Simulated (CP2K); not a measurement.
**BNH2Br (SMILES N[B]Br), step by step**

Aim: a structure relaxation (GFN1-xTB), then molecular dynamics (GFN1-xTB) of BNH2Br. 

Program for the calculation: CP2K 2026.2.

4 further runs of the same task are left out: 2 that didn't finish, 2 set aside as unsound or not needed.

### Step 1. The system as given

The species is BNH2Br (5 atoms), meant as a doublet with charge 0. SMILES: `N[B]Br`. Geometry: relaxed at GFN2-xTB. This is one conformer, not always the lowest. The run starts from this shape.

Bond lengths: N1–B2 1.375 Å, B2–Br3 1.896 Å, N1–H4 1.007 Å, N1–H5 1.016 Å. Angles: N1–B2–Br3 121.0°, B2–N1–H4 124.3°, B2–N1–H5 124.4°, H4–N1–H5 111.3°.

### Step 2. A structure relaxation at GFN1-xTB (run 1)

molecule.xyz reads:

```xyz
5

N     -0.371960     0.416500    -0.248880
B     -0.164560    -0.510900     0.744460
Br     1.445840    -1.508420     0.827890
H     -1.206370     0.972800    -0.340890
H      0.297050     0.630020    -0.982580
```

calc.inp reads:

```
&GLOBAL
  PROJECT_NAME calc
  RUN_TYPE GEO_OPT
  PRINT_LEVEL LOW
&END GLOBAL
&FORCE_EVAL
  METHOD QS
  &DFT
    MULTIPLICITY 2
    UKS T
    &QS
      METHOD XTB
      EPS_DEFAULT 1.0E-10
      &XTB
        GFN_TYPE TBLITE
        &TBLITE
          METHOD GFN1
        &END TBLITE
        CHECK_ATOMIC_CHARGES F
      &END XTB
    &END QS
    &POISSON
      PERIODIC NONE
      POISSON_SOLVER ANALYTIC
    &END POISSON
    &SCF
      SCF_GUESS ATOMIC
      EPS_SCF 1.0E-07
      MAX_SCF 150
      ADDED_MOS 8
      &DIAGONALIZATION
        ALGORITHM STANDARD
      &END DIAGONALIZATION
      &MIXING
        METHOD DIRECT_P_MIXING
        ALPHA 0.4
      &END MIXING
    &END SCF
    &PRINT
      &MOMENTS
        PERIODIC F
        REFERENCE COM
        MAX_MOMENT 1
      &END MOMENTS
      &MULLIKEN OFF
      &END MULLIKEN
      &HIRSHFELD OFF
      &END HIRSHFELD
    &END PRINT
  &END DFT
  &SUBSYS
    &CELL
      ABC 10.7 10.5 9.8
      PERIODIC NONE
    &END CELL
    &TOPOLOGY
      COORD_FILE_NAME molecule.xyz
      COORD_FILE_FORMAT XYZ
      &CENTER_COORDINATES
      &END CENTER_COORDINATES
    &END TOPOLOGY
  &END SUBSYS
&END FORCE_EVAL
&MOTION
  &GEO_OPT
    OPTIMIZER BFGS
    MAX_ITER 100
    MAX_FORCE 4.5E-04
    RMS_FORCE 3.0E-04
  &END GEO_OPT
  &PRINT
    &TRAJECTORY
      &EACH
        GEO_OPT 1
      &END EACH
    &END TRAJECTORY
    &FORCES ON
      &EACH
        GEO_OPT 1
      &END EACH
    &END FORCES
    &RESTART OFF
    &END RESTART
    &RESTART_HISTORY OFF
    &END RESTART_HISTORY
  &END PRINT
&END MOTION
```

Started as:

```
$ OMP_NUM_THREADS=1 cp2k.psmp -i calc.inp -o calc.out
```

Standard output:

```text
CP2K| version string:                                       CP2K version 2026.2
[...]
 GLOBAL| Method name                                                        CP2K
[...]
 GLOBAL| Run type                                                        GEO_OPT
[...]
                             - Atoms:                                          5
[...]
                             - Spherical basis functions:                     21
[...]
 Number of electrons:                                                          9
[...]
  *** SCF run converged in    16 steps ***
[...]
 ENERGY| Total FORCE_EVAL ( QS ) energy [hartree]             -9.554888461079765
[...]
 OPT| Step number                                                              0
[...]
 OPT| Total energy [hartree]                                       -9.5548884611
[...]
 OPT| Step number                                                              3
[...]
 OPT| Total energy [hartree]                                       -9.5569486262
[...]
 OPT| Step number                                                              4
[...]
 OPT| Total energy [hartree]                                       -9.5569488999
[...]
 ***                    GEOMETRY OPTIMIZATION COMPLETED                      ***
[...]
  *** SCF run converged in     2 steps ***
[...]
  Fermi energy:                                                -0.31178675250879
[...]
 TB_DIPOLE| Moment [Debye]         -1.21161139       1.23018056      -0.65210691
 TB_DIPOLE| Derivative [a.u.]       0.00000000       0.00000000       0.00000000
 ENERGY| Total FORCE_EVAL ( QS ) energy [hartree]             -9.556948899852861
[...]
```

It took 1.4 s on 1 thread of AMD EPYC 7R43 (Zen 3), shared host; peak memory 0.19 GiB.

Steps, from the record of the run:

| step | energy from the first frame kept (eV) | largest force (eV/Å) |
| --- | --- | --- |
| 1 | 0.0000 | 0.3983 |
| 2 | -0.0030 | 0.0635 |
| 3 | -0.0031 | 0.0131 |
| 4 | -0.0031 | 0.0062 |
| 5 | -0.0031 | 0.0062 |

After the run. Bond lengths: N1–B2 1.394 Å, B2–Br3 1.956 Å, N1–H4 1.003 Å, N1–H5 1.005 Å. Angles: N1–B2–Br3 119.6°, B2–N1–H4 121.3°, B2–N1–H5 124.5°, H4–N1–H5 114.2°.

### Step 3. Molecular dynamics at GFN1-xTB (NVT dynamics, thermostat CSVR) (run 2)

molecule.xyz reads:

```xyz
5

N      4.858338     5.949341     4.710783
B      5.041056     5.014964     5.728623
Br     6.703957     3.988894     5.811012
H      4.015814     6.488750     4.644597
H      5.532161     6.147102     3.991708
```

qs.inp reads:

```
&GLOBAL
  PROJECT_NAME qs
  RUN_TYPE MD
  PRINT_LEVEL LOW
  SEED 8584
&END

&FORCE_EVAL
  METHOD QUICKSTEP
  &DFT
    CHARGE 0
    MULTIPLICITY 2
    UNRESTRICTED_KOHN_SHAM T
    # Quickstep
    &QS
      METHOD XTB
      EPS_DEFAULT 1.0E-10
      &XTB
        GFN_TYPE TBLITE
        &TBLITE
          METHOD GFN1
        &END
        CHECK_ATOMIC_CHARGES F
      &END
    &END
    &POISSON
      PERIODIC NONE
      POISSON_SOLVER ANALYTIC
    &END
    # SCF settings
    &SCF
      SCF_GUESS ATOMIC
      EPS_SCF 1.0E-07
      MAX_SCF 150
      ADDED_MOS 8
      &DIAGONALIZATION
        ALGORITHM STANDARD
      &END
      &MIXING
        METHOD DIRECT_P_MIXING
        ALPHA 0.4
      &END
    &END
    &PRINT
      &MOMENTS
        PERIODIC F
        REFERENCE COM
        MAX_MOMENT 1
      &END
      &MULLIKEN OFF
      &END
      &HIRSHFELD OFF
      &END
    &END
  &END
  &SUBSYS
    # box in angstrom
    &CELL
      ABC [angstrom] 10.7 10.5 9.8
      PERIODIC NONE
    &END
    &TOPOLOGY
      COORD_FILE_NAME molecule.xyz
      COORD_FILE_FORMAT XYZ
      &CENTER_COORDINATES
      &END
    &END
  &END
&END

&MOTION
  &MD
    ENSEMBLE NVT
    STEPS 50
    TIMESTEP 0.25
    TEMPERATURE 800
    &THERMOSTAT
      TYPE CSVR
      REGION GLOBAL
      &CSVR
        TIMECON [fs] 50
      &END
    &END
  &END
  &PRINT
    &TRAJECTORY
      &EACH
        MD 1
      &END
    &END
    &FORCES ON
      &EACH
        MD 1
      &END
    &END
    &RESTART OFF
    &END
    &RESTART_HISTORY OFF
    &END
  &END
&END
```

Started as:

```
$ OMP_NUM_THREADS=1 cp2k.psmp -i qs.inp > qs.out 2>&1
```

Standard output:

```text
CP2K| version string:                                       CP2K version 2026.2
[...]
 GLOBAL| Method name                                                        CP2K
[...]
 GLOBAL| Run type                                                             MD
[...]
                             - Atoms:                                          5
[...]
                             - Spherical basis functions:                     21
[...]
 Number of electrons:                                                          9
[...]
  *** SCF run converged in    17 steps ***
[...]
 ENERGY| Total FORCE_EVAL ( QS ) energy [hartree]             -9.556948899771823
[...]
 MD| Step number                                                               1
[...]
  *** SCF run converged in     8 steps ***
[...]
  Fermi energy:                                                -0.31668304564923
[...]
 TB_DIPOLE| Moment [Debye]         -1.22145070       1.41208456      -0.57873776
 TB_DIPOLE| Derivative [a.u.]      -0.00006518       0.00008555       0.00006909
 ENERGY| Total FORCE_EVAL ( QS ) energy [hartree]             -9.550042767521981
[...]
 MD| Temperature [K]                             367.951602           554.095069
[...]
```

It took 3.6 s on 1 thread of AMD EPYC 7R43 (Zen 3), shared host; peak memory 0.19 GiB.

Step by step:

| step | potential energy change (eV) | largest force (eV/Å) | temperature (K) |
| --- | --- | --- | --- |
| 0 | 0.0000 | 0.0062 | 800 |
| 3 | 0.0038 | 0.5268 | 751 |
| 6 | 0.0130 | 0.9528 | 719 |
| 9 | 0.0232 | 1.1880 | 676 |
| 12 | 0.0320 | 1.2352 | 631 |
| 15 | 0.0406 | 1.1873 | 689 |
| 18 | 0.0534 | 1.3186 | 684 |
| 21 | 0.0704 | 1.4366 | 679 |
| 24 | 0.0894 | 1.5087 | 610 |
| 27 | 0.1050 | 1.5318 | 500 |
| 30 | 0.1157 | 1.5110 | 485 |
| 33 | 0.1234 | 1.4557 | 453 |
| 36 | 0.1321 | 1.3749 | 432 |
| 39 | 0.1450 | 1.2818 | 392 |
| 42 | 0.1603 | 1.2194 | 329 |
| 45 | 0.1741 | 1.5066 | 365 |
| 48 | 0.1836 | 1.4990 | 400 |
| 50 | 0.1879 | 1.3460 | 368 |

### Step 4. Summary of results

| quantity | value |
| --- | --- |
| run 1, GFN1-xTB: total energy at the end | -9.55695 Eh |
| run 1, GFN1-xTB: dipole moment (from atomic charges alone) | 1.85 D |
| run 2, GFN1-xTB: potential energy of the last frame | -9.55004 Eh |

The dipole (run 1, GFN1-xTB) comes from point charges on the atoms alone, without atomic dipoles, so it is partial. The optimisation (run 1, GFN1-xTB) took 4 steps and changed the energy by -0.056 eV. The run spans only 12 fs, so it is not equilibrated: the temperature averages 428 K over its second half, against 800 K at the start, as kinetic energy flows into the vibrations of a start near a minimum.
